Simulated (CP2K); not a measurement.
# CH6O3Sn (SMILES C[Sn](O)(O)O) at AM1

What is the vertical ionisation energy of CH6O3Sn at AM1? 

The calculation is run with CP2K 2026.2.

4 further runs of the same task are left out: 2 that didn't finish, 2 set aside as unsound or not needed.

### 1 The molecule

The species is CH6O3Sn (11 atoms), meant as a singlet with charge 0. SMILES: `C[Sn](O)(O)O`. The shape is that of a PBE0-D4/def2-TZVP optimisation. This is one conformer, not always the lowest.

Bond lengths: C1–Sn2 2.109 Å, Sn2–O3 1.959 Å, Sn2–O4 1.959 Å, Sn2–O5 1.959 Å, C1–H6 1.089 Å, C1–H7 1.089 Å, C1–H8 1.089 Å, O3–H9 0.961 Å, O4–H10 0.961 Å, O5–H11 0.961 Å. Some angles: C1–Sn2–O3 112.6°, C1–Sn2–O4 112.6°, C1–Sn2–O5 112.6°, O3–Sn2–O4 106.2°, O3–Sn2–O5 106.2°, O4–Sn2–O5 106.2°, Sn2–C1–H6 109.0°, Sn2–C1–H7 109.1°, Sn2–C1–H8 109.0°, Sn2–O3–H9 111.8°.

### 2 A single-point energy at AM1

File molecule.xyz:

```xyz
11

C     -1.634780     0.821450     0.161210
Sn     0.242220    -0.121540    -0.023890
O      0.658370    -1.274060     1.505120
O      1.718000     1.160190    -0.160160
O      0.358560    -1.259930    -1.614460
H     -1.512400     1.751180     0.714920
H     -2.026840     1.031120    -0.832930
H     -2.314250     0.158830     0.695300
H      1.532360    -1.093390     1.861260
H      2.293460     0.964390    -0.904370
H      0.685300    -2.138250    -1.402000
```

File mol.inp:

```
&GLOBAL
  PROJECT mol
  RUN_TYPE ENERGY
  PRINT_LEVEL MEDIUM
&END GLOBAL
&FORCE_EVAL
  METHOD QS
  &DFT
    &QS
      METHOD AM1
      EPS_DEFAULT 1.0E-10
      &SE
        &COULOMB
          CUTOFF [angstrom] 50
          RC_RANGE [angstrom] 0
        &END COULOMB
        &EXCHANGE
          CUTOFF [angstrom] 50
          RC_RANGE [angstrom] 0
        &END EXCHANGE
      &END SE
    &END QS
    ! isolated system
    &POISSON
      PERIODIC NONE
      POISSON_SOLVER ANALYTIC
    &END POISSON
    &SCF
      SCF_GUESS ATOMIC
      EPS_SCF 1.0E-06
      MAX_SCF 150
      ADDED_MOS 2
      &DIAGONALIZATION
        ALGORITHM STANDARD
      &END DIAGONALIZATION
      &MIXING
        METHOD DIRECT_P_MIXING
        ALPHA 0.4
      &END MIXING
    &END SCF
    ! extra output
    &PRINT
      &MOMENTS
        PERIODIC F
        REFERENCE COM
        MAX_MOMENT 1
      &END MOMENTS
      &MO ON
        ENERGIES T
        OCCUPATION_NUMBERS T
        NDIGITS 6
        &EACH
          QS_SCF 0
        &END EACH
        ADD_LAST NUMERIC
      &END MO
      &HIRSHFELD OFF
      &END HIRSHFELD
    &END PRINT
  &END DFT
  ! structure
  &SUBSYS
    &CELL
      ABC 14.6 13.9 13.5
      PERIODIC NONE
    &END CELL
    &TOPOLOGY
      COORD_FILE_NAME molecule.xyz
      COORD_FILE_FORMAT XYZ
      &CENTER_COORDINATES
      &END CENTER_COORDINATES
    &END TOPOLOGY
  &END SUBSYS
&END FORCE_EVAL
```

On the command line:

```console
$ OMP_NUM_THREADS=1 cp2k.psmp mol.inp > mol.out
```

The program printed:

```text
CP2K| version string:                                       CP2K version 2026.2
[...]
 GLOBAL| Method name                                                        CP2K
[...]
 GLOBAL| Run type                                                         ENERGY
[...]
                             - Atoms:                                         11
[...]
                             - Spherical basis functions:                     26
[...]
 Number of electrons:                                                         32
[...]
     1 P_Mix/Diag. 0.40E+00    0.0     0.76863498       -38.9694560454 -3.90E+01
[...]
    17 DIIS/Diag.  0.35E-06    0.0     0.00000056       -46.1214326276 -1.53E-11
  *** SCF run converged in    17 steps ***
  Core-core repulsion energy [eV]:                           2222.82902511986231
  Core Hamiltonian energy [eV]:                             -2107.50087836529565
  Two-electron integral energy [eV]:                        -2740.71230799593559
  Electronic energy [eV]:                                   -3477.85703236326344
  Total energy [eV]:                                        -1255.02800724340113
  Atomic reference energy [eV]:                              1250.02735498409402
  Heat of formation [kcal/mol]:                              -115.31778975305090
[...]
 SE_DIPOLE| Moment [Debye]          0.19569711      -0.09735834      -0.01838542
 SE_DIPOLE| Derivative [a.u.]       0.00000000       0.00000000       0.00000000
 ENERGY| Total FORCE_EVAL ( QS ) energy [hartree]            -46.121432627580802
[...]
```

It took 1.5 s on 1 thread of Intel Xeon at 2.70GHz, shared host; peak memory 0.19 GiB.

### 3 The doublet cation at the same level

molecule.xyz is that of step 2.

File qs.inp:

```
&GLOBAL
   PROJECT_NAME qs
   RUN_TYPE ENERGY
   PRINT_LEVEL MEDIUM
&END GLOBAL

&FORCE_EVAL
   METHOD QS
   &DFT
      CHARGE 1
      MULTIPLICITY 2
      UKS T
      &QS
         METHOD AM1
         EPS_DEFAULT 1.0E-10
         &SE
            &COULOMB
               CUTOFF [angstrom] 50
               RC_RANGE [angstrom] 0
            &END COULOMB
            &EXCHANGE
               CUTOFF [angstrom] 50
               RC_RANGE [angstrom] 0
            &END EXCHANGE
         &END SE
      &END QS
      &POISSON
         PERIODIC NONE
         POISSON_SOLVER ANALYTIC
      &END POISSON
      &SCF
         SCF_GUESS ATOMIC
         EPS_SCF 1.0E-06
         MAX_SCF 150
         ADDED_MOS 2
         &DIAGONALIZATION
            ALGORITHM STANDARD
         &END DIAGONALIZATION
         &MIXING
            METHOD DIRECT_P_MIXING
            ALPHA 0.4
         &END MIXING
      &END SCF
      &PRINT
         &MOMENTS
            PERIODIC F
            REFERENCE COM
            MAX_MOMENT 1
         &END MOMENTS
         &MO ON
            ENERGIES T
            OCCUPATION_NUMBERS T
            NDIGITS 6
            &EACH
               QS_SCF 0
            &END EACH
            ADD_LAST NUMERIC
         &END MO
         &HIRSHFELD OFF
         &END HIRSHFELD
      &END PRINT
   &END DFT
   &SUBSYS
      &CELL
         ABC 14.6 13.9 13.5
         PERIODIC NONE
      &END CELL
      &TOPOLOGY
         COORD_FILE_NAME molecule.xyz
         COORD_FILE_FORMAT XYZ
         &CENTER_COORDINATES
         &END CENTER_COORDINATES
      &END TOPOLOGY
   &END SUBSYS
&END FORCE_EVAL
```

On the command line:

```console
$ OMP_NUM_THREADS=1 cp2k.psmp -i qs.inp -o qs.out
```

The program printed:

```text
CP2K| version string:                                       CP2K version 2026.2
[...]
 GLOBAL| Method name                                                        CP2K
[...]
 GLOBAL| Run type                                                         ENERGY
[...]
                             - Atoms:                                         11
[...]
                             - Spherical basis functions:                     26
[...]
 Number of electrons:                                                         16
[...]
     1 P_Mix/Diag. 0.40E+00    0.0     0.39084910       -38.4651734405 -3.85E+01
[...]
    31 DIIS/Diag.  0.29E-06    0.0     0.00000068       -45.7289644559 -7.87E-12
  *** SCF run converged in    31 steps ***
  Core-core repulsion energy [eV]:                           2222.82902511986231
  Core Hamiltonian energy [eV]:                             -2064.83440890056090
  Two-electron integral energy [eV]:                        -2804.68604278564135
  Electronic energy [eV]:                                   -3467.17743029338135
  Total energy [eV]:                                        -1244.34840517351950
  Atomic reference energy [eV]:                              1250.02735498409402
  Heat of formation [kcal/mol]:                               130.95970411762269
[...]
 SE_DIPOLE| Moment [Debye]          2.58664025      -1.29885750      -0.25221296
 SE_DIPOLE| Derivative [a.u.]       0.00000000       0.00000000       0.00000000
 ENERGY| Total FORCE_EVAL ( QS ) energy [hartree]            -45.728964455944300
[...]
```

Run time: 2.2 s. Hardware: 1 thread of Intel Xeon at 2.70GHz, shared host; peak memory 0.19 GiB.

### 4 Outcome

At AM1:

```
                                          quantity            value
                     singlet CH6O3Sn: total energy     -46.12143 Eh
                    singlet CH6O3Sn: dipole moment           0.22 D
                      singlet CH6O3Sn: HOMO energy        -11.14 eV
                      singlet CH6O3Sn: LUMO energy         -0.82 eV
                    singlet CH6O3Sn: HOMO–LUMO gap         10.32 eV
                singlet CH6O3Sn: heat of formation  -115.3 kcal/mol
                      doublet cation: total energy     -45.72896 Eh
doublet cation: HOMO energy (highest over α and β)        -16.77 eV
 doublet cation: LUMO energy (lowest over α and β)        -10.23 eV
                 doublet cation: heat of formation   131.0 kcal/mol
vertical ionisation energy (to the doublet cation)        10.680 eV
```

The vertical ionisation energy comes to 10.68 eV (246 kcal/mol).
